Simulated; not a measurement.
# Mn2CuN2: one candidate structure

Method: DFT PBE, scalar-relativistic, plane waves, PAW.

## Step 1: The starting structure

The structure is monoclinic, space group C2/m (No. 12). The conventional cell has a = 5.596 Å, b = 3.216 Å, c = 6.371 Å, α = 90.00°, β = 107.16°, γ = 90.00°. Mn (site symmetry m) is surrounded by 4 N at 1.88 to 2.00 Å. Cu (site symmetry 2/m) is surrounded by 2 N at 1.90 Å. Around N (site symmetry m) lie 4 Mn at 1.88 to 2.00 Å and 1 Cu at 1.90 Å.

The atoms stand a little off the sites of a more symmetric structure (R-3m at a tolerance of 0.3 Å), so results at this geometry aren't those of that ideal crystal.

Structure file:

```cif
data_structure
_symmetry_space_group_name_H-M 'C2/m'
_symmetry_Int_Tables_number 12
_cell_length_a 5.5961
_cell_length_b 3.2155
_cell_length_c 6.3714
_cell_angle_alpha 90.000
_cell_angle_beta 107.165
_cell_angle_gamma 90.000
_cell_volume 109.54
loop_
_atom_site_label
_atom_site_type_symbol
_atom_site_symmetry_multiplicity
_atom_site_Wyckoff_symbol
_atom_site_fract_x
_atom_site_fract_y
_atom_site_fract_z
_atom_site_occupancy
Mn1 Mn 4 i 0.71356 0.00000 0.14039 1
Cu1 Cu 2 d 0.00000 0.50000 0.50000 1
N1 N 4 i 0.10306 0.50000 0.81226 1
```

(A quick probe on a coarse mesh, which set the mesh and smearing, is not shown.)

## Step 3: The relaxation

Input file input.yaml:

```yaml
crystal:
  lattice:
    - [2.7980748418, -1.6077516851, 0.0]
    - [2.7980748418, 1.6077516851, 0.0]
    - [-1.8803567843, 0.0, 6.0876368741]
  atoms:
    - { symbol: Mn, position: [0.7135595, 0.7135595, 0.140391], spin: 1.44 }
    - { symbol: Mn, position: [0.2864405, 0.2864405, 0.859609], spin: 1.44 }
    - { symbol: Cu, position: [0.5, 0.5, 0.5] }
    - { symbol: "N", position: [0.6030625, 0.6030625, 0.812262] }
    - { symbol: "N", position: [0.3969375, 0.3969375, 0.187738] }
basis:
  ecutwfc: 420
kpoints:
  mp_grid: { grid: [14, 14, 6] }
hamiltonian:
  xc: pbe
scf:
  occupations: { method: gaussian, width: 0.1 }
output:
  forces: true
  stress: true
  eigenvalues: true
  populations: true
magnetization:
  spin_polarized: true
relax:
  adjacent_minimum: "off"
  f_tol: 0.01
  max_steps: 80
  cell: { stress_tol: 0.05 }
```

Run with:

```bash
$ dft run input.yaml --threads 1 --pin off --max-ram 2560MiB --backend cpu --events-out ev --progress --plain --runs-dir out
```

Q: Estimate wall time and peak memory on 1 thread of Arm Neoverse V1, shared host.

About 12 min, with a peak of 1.1 GiB.
